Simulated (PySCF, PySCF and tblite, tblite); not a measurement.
# C₈H₁₀N₂: telling isomers apart by computed NMR, part 3 of 4

PySCF and tblite. Atoms count from 0. Earlier steps stand in the parts before.

## Step 10: Shieldings, isomer B, conformer 2: PBE0/pcSseg-1

The job: settings as JSON, then the geometry in Å.

```
{"job": {"xc": "PBE0", "basis": "pcSseg-1", "kind": "nmr", "pop": false}, "charge": 0, "multiplicity": 1}
C     -1.138049     0.770067    -1.178396
C     -0.449665     0.148351     0.046603
C     -0.820426     0.946001     1.306466
C     -0.905534    -1.298557     0.207344
C      1.042932     0.278628    -0.153305
C      1.503661     1.611399    -0.307711
N      1.888925     2.683844    -0.433472
C      1.989566    -0.676435    -0.206013
C      1.831002    -2.066563    -0.085929
N      1.809127    -3.211073    -0.000679
H     -0.848520     1.811721    -1.302852
H     -2.217471     0.724817    -1.055625
H     -0.872002     0.226166    -2.083179
H     -0.526820     1.989424     1.209308
H     -1.895290     0.903823     1.464928
H     -0.327527     0.527722     2.182430
H     -1.984291    -1.322560     0.346514
H     -0.442942    -1.764244     1.074432
H     -0.665961    -1.888189    -0.674479
H      3.024139    -0.383664    -0.359420
```

Output:

```text
coarse grid: 17016 points
cycle   1  E = -419.6073396106  dE =  1.392e+00  |g| = 6.348e-01  |ddm| = 4.193e+00
cycle   2  E = -419.2837913787  dE =  3.235e-01  |g| = 1.365e+00  |ddm| = 1.820e+00
cycle   3  E = -419.7000131416  dE = -4.162e-01  |g| = 1.918e-01  |ddm| = 1.297e+00
cycle   4  E = -419.7083993334  dE = -8.386e-03  |g| = 5.090e-02  |ddm| = 1.824e-01
cycle   5  E = -419.7089751719  dE = -5.758e-04  |g| = 1.405e-02  |ddm| = 6.465e-02
cycle   6  E = -419.7090198437  dE = -4.467e-05  |g| = 4.564e-03  |ddm| = 1.759e-02
cycle   7  E = -419.7090245788  dE = -4.735e-06  |g| = 1.553e-03  |ddm| = 5.308e-03
final grid: 165368 points
cycle   8  E = -419.7689236283  dE = -7.834e-05  |g| = 9.029e-03  |ddm| = 6.203e-02
cycle   9  E = -419.7689168869  dE =  6.741e-06  |g| = 1.069e-02  |ddm| = 1.762e-02
cycle  10  E = -419.7689423328  dE = -2.545e-05  |g| = 2.763e-03  |ddm| = 9.597e-03
cycle  11  E = -419.7689439070  dE = -1.574e-06  |g| = 7.212e-04  |ddm| = 2.502e-03
cycle  12  E = -419.7689440177  dE = -1.107e-07  |g| = 1.909e-04  |ddm| = 8.305e-04
cycle  13  E = -419.7689440225  dE = -4.794e-09  |g| = 1.224e-04  |ddm| = 2.252e-04
cycle  14  E = -419.7689440256  dE = -3.093e-09  |g| = 3.254e-05  |ddm| = 1.039e-04
cycle  15  E = -419.7689440258  dE = -2.278e-10  |g| = 7.280e-06  |ddm| = 3.094e-05
converged SCF energy = -419.7689440258

GIAO shielding tensors (ppm)
atom      isotropic    diamagn.    paramagn.     s11        s22        s33       span
  0 C      154.974     248.483     -93.509    138.063    142.397    184.463     46.400
  1 C      144.740     241.334     -96.594    129.727    149.358    155.135     25.408
  2 C      154.985     248.481     -93.496    138.102    142.375    184.479     46.377
  3 C      158.089     248.763     -90.675    145.479    150.558    178.230     32.750
  4 C       32.561     260.428    -227.867   -106.207     62.011    141.879    248.086
  5 C       62.823     260.071    -197.248    -57.468    -46.779    292.716    350.184
  6 N      -64.667     340.716    -405.383   -205.804   -204.917    216.720    422.524
  7 C       71.267     249.513    -178.246    -33.728     89.612    157.916    191.643
  8 C       65.886     259.948    -194.062    -50.401    -46.040    294.099    344.500
  9 N      -80.949     339.406    -420.355   -216.618   -210.373    184.146    400.764
 10 H       29.927      31.585      -1.658     25.720     28.970     35.090      9.370
 11 H       30.625      31.428      -0.803     27.010     28.124     36.739      9.729
 12 H       30.558      31.228      -0.670     26.883     28.236     36.554      9.671
 13 H       29.928      31.583      -1.655     25.721     28.971     35.093      9.372
 14 H       30.625      31.429      -0.804     27.012     28.122     36.740      9.728
 15 H       30.558      31.230      -0.672     26.880     28.239     36.555      9.675
 16 H       30.417      31.842      -1.425     26.494     28.754     36.001      9.507
 17 H       29.704      33.198      -3.494     25.715     27.863     35.533      9.818
 18 H       29.707      33.195      -3.487     25.721     27.865     35.536      9.815
 19 H       25.682      26.780      -1.098     21.693     25.455     29.900      8.207
```

Run time: 37 s. Hardware: 1 thread of AMD EPYC 7B13, shared host; peak memory 1 GiB.

Key values: HOMO -8.41 eV, LUMO -2.70 eV; dipole 2.27 D.

## Step 11: Couplings, isomer B, conformer 1: B3LYP/6-31G*+pcJ-1

The job: settings as JSON, then the geometry in Å.

```
{"job": {"xc": "B3LYP", "basis": {"default": "6-31G*", "H": "pcJ-1"}, "nuclei": ["H", "F", "P", "Si", "B"], "kind": "j"}, "charge": 0, "multiplicity": 1}
C     -1.694275     0.853109    -0.244813
C     -0.459753    -0.041150    -0.092023
C     -0.692457    -1.031289     1.056717
C     -0.221219    -0.801272    -1.403296
C      0.761614     0.800524     0.220133
C      0.591734     2.201967     0.316727
N      0.482467     3.340453     0.400392
C      2.012767     0.340041     0.417809
C      2.408044    -1.006232     0.369236
N      2.786302    -2.089912     0.341474
H     -1.892619     1.406844     0.671000
H     -2.565385     0.241381    -0.468222
H     -1.562692     1.567484    -1.055387
H     -1.585233    -1.618983     0.857110
H      0.148185    -1.712080     1.164500
H     -0.833997    -0.500670     1.996847
H     -1.104361    -1.384076    -1.653522
H      0.623105    -1.480353    -1.315322
H     -0.026205    -0.106591    -2.218658
H      2.818831     1.031483     0.636261
```

Output:

```text
coarse grid: 17016 points
cycle   1  E = -420.2880718333  dE =  1.341e+00  |g| = 6.881e-01  |ddm| = 4.366e+00
cycle   2  E = -419.8797524126  dE =  4.083e-01  |g| = 1.495e+00  |ddm| = 2.115e+00
cycle   3  E = -420.3920977328  dE = -5.123e-01  |g| = 2.601e-01  |ddm| = 1.556e+00
cycle   4  E = -420.4084079167  dE = -1.631e-02  |g| = 5.641e-02  |ddm| = 2.599e-01
cycle   5  E = -420.4091218437  dE = -7.139e-04  |g| = 1.748e-02  |ddm| = 7.715e-02
cycle   6  E = -420.4091942466  dE = -7.240e-05  |g| = 5.889e-03  |ddm| = 2.257e-02
cycle   7  E = -420.4092026626  dE = -8.416e-06  |g| = 1.756e-03  |ddm| = 7.070e-03
final grid: 165368 points
cycle   8  E = -420.3326370095  dE = -6.769e-05  |g| = 7.662e-03  |ddm| = 4.406e-02
cycle   9  E = -420.3326267720  dE =  1.024e-05  |g| = 9.897e-03  |ddm| = 1.641e-02
cycle  10  E = -420.3326515895  dE = -2.482e-05  |g| = 2.022e-03  |ddm| = 1.031e-02
cycle  11  E = -420.3326526111  dE = -1.022e-06  |g| = 5.603e-04  |ddm| = 2.383e-03
cycle  12  E = -420.3326526792  dE = -6.815e-08  |g| = 2.195e-04  |ddm| = 7.130e-04
cycle  13  E = -420.3326526874  dE = -8.226e-09  |g| = 1.114e-04  |ddm| = 2.814e-04
cycle  14  E = -420.3326526904  dE = -2.945e-09  |g| = 1.966e-05  |ddm| = 1.143e-04
cycle  15  E = -420.3326526905  dE = -7.140e-11  |g| = 9.966e-06  |ddm| = 2.283e-05
converged SCF energy = -420.3326526905

Indirect spin-spin couplings (Hz)
  i      j    bonds     total        FC       PSO       DSO        SD
 10 H   11 H    2    -14.426   -14.062     1.842    -2.206         -
 10 H   12 H    2    -13.628   -13.334     1.783    -2.078         -
 10 H   13 H    4     -0.322    -0.243     0.203    -0.283         -
 10 H   14 H    4     -0.338     0.067     0.984    -1.389         -
 10 H   15 H    4      0.344    -0.136    -1.089     1.570         -
 10 H   17 H    4      3.888     4.374     1.270    -1.755         -
 10 H   18 H    4     -0.407     0.009     1.026    -1.442         -
 10 H   19 H    5     -0.238     0.037     0.635    -0.910         -
 11 H   12 H    2    -14.426   -14.062     1.842    -2.206         -
 11 H   13 H    4      0.392    -0.097    -1.124     1.614         -
 11 H   14 H    4     -0.241     0.152     0.976    -1.369         -
 11 H   15 H    4     -0.375    -0.251     0.317    -0.441         -
 11 H   16 H    4      0.388    -0.101    -1.123     1.612         -
 11 H   17 H    4     -0.246     0.147     0.976    -1.369         -
 11 H   18 H    4     -0.376    -0.251     0.319    -0.443         -
 11 H   19 H    5      0.223     0.625     0.969    -1.370         -
 12 H   14 H    4      3.891     4.377     1.269    -1.755         -
 12 H   15 H    4     -0.406     0.009     1.027    -1.443         -
 12 H   16 H    4     -0.321    -0.242     0.202    -0.280         -
 12 H   17 H    4     -0.333     0.072     0.984    -1.389         -
 12 H   18 H    4      0.346    -0.134    -1.090     1.570         -
 12 H   19 H    5     -0.239     0.036     0.635    -0.911         -
 13 H   14 H    2    -14.118   -13.779     1.770    -2.108         -
 13 H   15 H    2    -14.140   -13.754     1.863    -2.248         -
 13 H   16 H    4      0.283    -0.154    -1.002     1.439         -
 13 H   17 H    4     -0.323    -0.248     0.218    -0.293         -
 13 H   18 H    4     -0.372     0.051     1.049    -1.472         -
 13 H   19 H    5     -1.062    -0.593     1.047    -1.517         -
 14 H   15 H    2    -13.750   -13.426     1.751    -2.075         -
 14 H   16 H    4     -0.323    -0.248     0.218    -0.293         -
 14 H   17 H    4      0.364    -0.186    -1.268     1.819         -
 14 H   18 H    4     -0.384     0.019     0.994    -1.398         -
 14 H   19 H    5     -0.274     0.055     0.602    -0.932         -
 15 H   16 H    4     -0.372     0.051     1.049    -1.472         -
 15 H   17 H    4     -0.383     0.020     0.995    -1.398         -
 15 H   18 H    4      3.435     3.924     1.311    -1.799         -
 16 H   17 H    2    -14.110   -13.771     1.770    -2.109         -
 16 H   18 H    2    -14.141   -13.756     1.862    -2.248         -
 16 H   19 H    5     -1.064    -0.595     1.047    -1.516         -
 17 H   18 H    2    -13.753   -13.429     1.751    -2.075         -
 17 H   19 H    5     -0.274     0.055     0.601    -0.930         -
```

Wall time 47 s (1 thread of AMD EPYC 7B13, shared host); peak memory 1.1 GiB.

This run: HOMO -7.89 eV, LUMO -2.74 eV; dipole 1.55 D.

## Step 12: Couplings, isomer B, conformer 2: B3LYP/6-31G*+pcJ-1

The job: settings as JSON, then the geometry in Å.

```
{"job": {"xc": "B3LYP", "basis": {"default": "6-31G*", "H": "pcJ-1"}, "nuclei": ["H", "F", "P", "Si", "B"], "kind": "j"}, "charge": 0, "multiplicity": 1}
C     -1.138049     0.770067    -1.178396
C     -0.449665     0.148351     0.046603
C     -0.820426     0.946001     1.306466
C     -0.905534    -1.298557     0.207344
C      1.042932     0.278628    -0.153305
C      1.503661     1.611399    -0.307711
N      1.888925     2.683844    -0.433472
C      1.989566    -0.676435    -0.206013
C      1.831002    -2.066563    -0.085929
N      1.809127    -3.211073    -0.000679
H     -0.848520     1.811721    -1.302852
H     -2.217471     0.724817    -1.055625
H     -0.872002     0.226166    -2.083179
H     -0.526820     1.989424     1.209308
H     -1.895290     0.903823     1.464928
H     -0.327527     0.527722     2.182430
H     -1.984291    -1.322560     0.346514
H     -0.442942    -1.764244     1.074432
H     -0.665961    -1.888189    -0.674479
H      3.024139    -0.383664    -0.359420
```

Output:

```text
coarse grid: 17016 points
cycle   1  E = -420.2871726847  dE =  1.346e+00  |g| = 6.904e-01  |ddm| = 4.370e+00
cycle   2  E = -419.8736142015  dE =  4.136e-01  |g| = 1.504e+00  |ddm| = 2.133e+00
cycle   3  E = -420.3922088639  dE = -5.186e-01  |g| = 2.576e-01  |ddm| = 1.569e+00
cycle   4  E = -420.4082133466  dE = -1.600e-02  |g| = 5.682e-02  |ddm| = 2.579e-01
cycle   5  E = -420.4089312565  dE = -7.179e-04  |g| = 1.842e-02  |ddm| = 7.742e-02
cycle   6  E = -420.4090118846  dE = -8.063e-05  |g| = 6.266e-03  |ddm| = 2.384e-02
cycle   7  E = -420.4090217617  dE = -9.877e-06  |g| = 1.602e-03  |ddm| = 7.580e-03
final grid: 165368 points
cycle   8  E = -420.3328193996  dE = -7.079e-05  |g| = 7.704e-03  |ddm| = 4.974e-02
cycle   9  E = -420.3328120210  dE =  7.379e-06  |g| = 9.338e-03  |ddm| = 1.560e-02
cycle  10  E = -420.3328344740  dE = -2.245e-05  |g| = 1.650e-03  |ddm| = 9.461e-03
cycle  11  E = -420.3328350772  dE = -6.032e-07  |g| = 6.653e-04  |ddm| = 2.138e-03
cycle  12  E = -420.3328351662  dE = -8.900e-08  |g| = 2.416e-04  |ddm| = 6.897e-04
cycle  13  E = -420.3328351774  dE = -1.120e-08  |g| = 1.156e-04  |ddm| = 3.130e-04
cycle  14  E = -420.3328351807  dE = -3.304e-09  |g| = 1.928e-05  |ddm| = 1.215e-04
cycle  15  E = -420.3328351808  dE = -7.117e-11  |g| = 9.036e-06  |ddm| = 1.987e-05
converged SCF energy = -420.3328351808

Indirect spin-spin couplings (Hz)
  i      j    bonds     total        FC       PSO       DSO        SD
 10 H   11 H    2    -14.375   -13.998     1.838    -2.215         -
 10 H   12 H    2    -13.754   -13.403     1.806    -2.157         -
 10 H   13 H    4      0.396    -0.126    -1.151     1.673         -
 10 H   14 H    4     -0.353    -0.260     0.264    -0.356         -
 10 H   15 H    4     -0.368     0.048     1.035    -1.450         -
 10 H   16 H    4     -0.162     0.246     1.008    -1.416         -
 10 H   17 H    4      4.056     4.542     1.273    -1.759         -
 10 H   18 H    4     -0.286     0.118     0.979    -1.383         -
 10 H   19 H    5     -0.178     0.076     0.596    -0.850         -
 11 H   12 H    2    -14.145   -13.747     1.880    -2.277         -
 11 H   13 H    4     -0.354    -0.260     0.266    -0.359         -
 11 H   14 H    4      0.232    -0.213    -1.017     1.461         -
 11 H   15 H    4     -0.379     0.047     1.051    -1.477         -
 11 H   16 H    4      0.390    -0.096    -1.113     1.599         -
 11 H   18 H    4     -0.276    -0.201     0.197    -0.272         -
 11 H   19 H    5     -0.469    -0.065     0.968    -1.372         -
 12 H   13 H    4     -0.370     0.045     1.035    -1.450         -
 12 H   14 H    4     -0.378     0.048     1.051    -1.478         -
 12 H   15 H    4      3.532     4.024     1.320    -1.811         -
 12 H   16 H    4     -0.373    -0.258     0.293    -0.408         -
 12 H   17 H    4     -0.346     0.058     1.008    -1.413         -
 12 H   18 H    4      0.366    -0.133    -1.138     1.637         -
 13 H   14 H    2    -14.372   -13.995     1.839    -2.216         -
 13 H   15 H    2    -13.755   -13.404     1.806    -2.157         -
 13 H   16 H    4     -0.163     0.245     1.008    -1.416         -
 13 H   17 H    4     -0.284     0.120     0.978    -1.383         -
 13 H   18 H    4      4.057     4.543     1.273    -1.759         -
 13 H   19 H    5     -0.178     0.076     0.596    -0.849         -
 14 H   15 H    2    -14.156   -13.759     1.879    -2.276         -
 14 H   16 H    4      0.389    -0.096    -1.112     1.597         -
 14 H   17 H    4     -0.276    -0.201     0.197    -0.272         -
 14 H   19 H    5     -0.471    -0.067     0.968    -1.372         -
 15 H   16 H    4     -0.373    -0.258     0.293    -0.407         -
 15 H   17 H    4      0.364    -0.135    -1.140     1.638         -
 15 H   18 H    4     -0.346     0.058     1.008    -1.412         -
 16 H   17 H    2    -14.904   -14.579     1.770    -2.095         -
 16 H   18 H    2    -14.910   -14.585     1.770    -2.094         -
 16 H   19 H    5     -0.849    -0.354     1.089    -1.584         -
 17 H   18 H    2    -13.518   -13.271     1.687    -1.935         -
 17 H   19 H    5     -0.501    -0.122     0.711    -1.090         -
 18 H   19 H    5     -0.500    -0.122     0.710    -1.089         -
```

Run time: 46 s. Hardware: 1 thread of AMD EPYC 7B13, shared host; peak memory 1.1 GiB.

This run: HOMO -7.91 eV, LUMO -2.59 eV; dipole 1.96 D.

## Step 13: Averages, isomer B: properties at PBE0/pcSseg-1

The job: settings as JSON, then the geometry in Å.

```
{"job": {"study": "conf", "smiles": "CC(C)(C)/C(C#N)=C\\C#N", "search": {"seed": 7950, "n_embed": 60, "ff_keep": 14, "window": 2.5, "nmax": 3, "temps": [250, 298.15, 350], "t_ref": 298.15, "order": 0.001}, "level": {"nmr": {"xc": "PBE0", "basis": "pcSseg-1"}, "j": {"xc": "B3LYP", "basis": {"default": "6-31G*", "H": "pcJ-1"}, "nuclei": ["H", "F", "P", "Si", "B"]}}, "kind": "conf"}, "charge": 0, "multiplicity": 1}
C     -1.138049     0.770067    -1.178396
C     -0.449665     0.148351     0.046603
C     -0.820426     0.946001     1.306466
C     -0.905534    -1.298557     0.207344
C      1.042932     0.278628    -0.153305
C      1.503661     1.611399    -0.307711
N      1.888925     2.683844    -0.433472
C      1.989566    -0.676435    -0.206013
C      1.831002    -2.066563    -0.085929
N      1.809127    -3.211073    -0.000679
H     -0.848520     1.811721    -1.302852
H     -2.217471     0.724817    -1.055625
H     -0.872002     0.226166    -2.083179
H     -0.526820     1.989424     1.209308
H     -1.895290     0.903823     1.464928
H     -0.327527     0.527722     2.182430
H     -1.984291    -1.322560     0.346514
H     -0.442942    -1.764244     1.074432
H     -0.665961    -1.888189    -0.674479
H      3.024139    -0.383664    -0.359420
```

Output:

```text
conformer  sym    E(xTB)   E(DFT)   G(298.15 K)  weight  dipole/D
    1     Cs      0.000    0.076    0.114   0.4519    1.881
    2     Cs      0.396    0.000    0.000   0.5481    2.267

mean shielding (ppm) by class
class atoms           250 K   298.15 K      350 K
  0 C  0,2,3        156.072    156.073    156.073
  1 C  1             146.94    146.963    146.982
  2 C  4             30.908      30.89     30.876
  3 C  5             63.351     63.357     63.362
  4 N  6            -68.344    -68.384    -68.416
  5 C  7             69.477     69.458     69.442
  6 C  8             65.852     65.852     65.851
  7 N  9            -83.647    -83.676      -83.7
  8 H  10,11,12      30.219     30.219     30.219
  9 H  19            25.617     25.616     25.616
```

The search (ETKDG and KDG, MMFF94s, GFN2-xTB) embedded 60 structures, kept 2 distinct ones after the force field and 2 after xTB; 2 were carried on (window 2.5 kcal/mol at the search's own energies). Energies: PBE0/pcSseg-1 with D3(BJ).

The conformers at 298 K:

```
no.  group  mirror pair  ΔE xTB  ΔE DFT    ΔG  weight (%)  μ (D)  C0–C1–C4–C7 (°)     A, B, C (GHz)
  1     Cs           no    0.00    0.08  0.11        45.2   1.88              180  1.80, 1.14, 0.82
  2     Cs           no    0.40    0.00  0.00        54.8   2.27             -121  1.79, 1.11, 0.81
```

Energies in kcal/mol. ΔG holds xTB vibrations and rotation, symmetry numbers and mirror pairs.

Weights (%) by temperature:

```
no.  250 K  298 K  350 K
  2   55.3   54.8   54.4
  1   44.7   45.2   45.6
```

Other ways of weighting, at the same temperature:

```
                                  scheme    2   1  mean μ (D)
                         DFT free energy   55  45        2.09
            DFT energy, symmetry counted   53  47        2.09
                        DFT energy alone   53  47        2.09
            xTB energy, symmetry counted   34  66        2.01
                         xTB free energy   35  65        2.02
                   lowest conformer only  100   0        2.27
                           equal weights   50  50        2.07
conformers found from three starts alone  100   0        2.27
```

Shifts against references run at the same level ($^{1}$H TMS 31.72, $^{13}$C TMS 186.9, $^{15}$N NH3 267.7 ppm of shielding), by class of atoms, at 298 K:

```
                   atoms                      environment  no. 2  no. 1  average
                      C4  fully substituted alkene carbon  154.4  158.1    156.0
                      C5                   nitrile carbon  124.1  122.9    123.6
                      C8                   nitrile carbon  121.0  121.1    121.1
                      C7                        alkene CH  115.7  119.7    117.5
                      C1    allylic quaternary sp3 carbon   42.2   37.3     40.0
              C0, C2, C3                    methyl carbon   30.9   30.8     30.9
                     H19         hydrogen on an alkene CH   6.04   6.18     6.10
H10, H11, H12 and 6 more      hydrogen on a methyl carbon   1.49   1.51     1.50
                      N9                 nitrile nitrogen  348.7  354.7    351.4
                      N6                 nitrile nitrogen  332.4  340.6    336.1
```

Couplings (Hz, B3LYP/6-31G*+pcJ-1; one pair named for each class), from conformers that hold 100 % of the weight:

```
   pair  bonds  no. 2  no. 1  average
H10–H11      2  -14.2  -14.1    -14.1
```

(Part 3 of 4 ends here.)
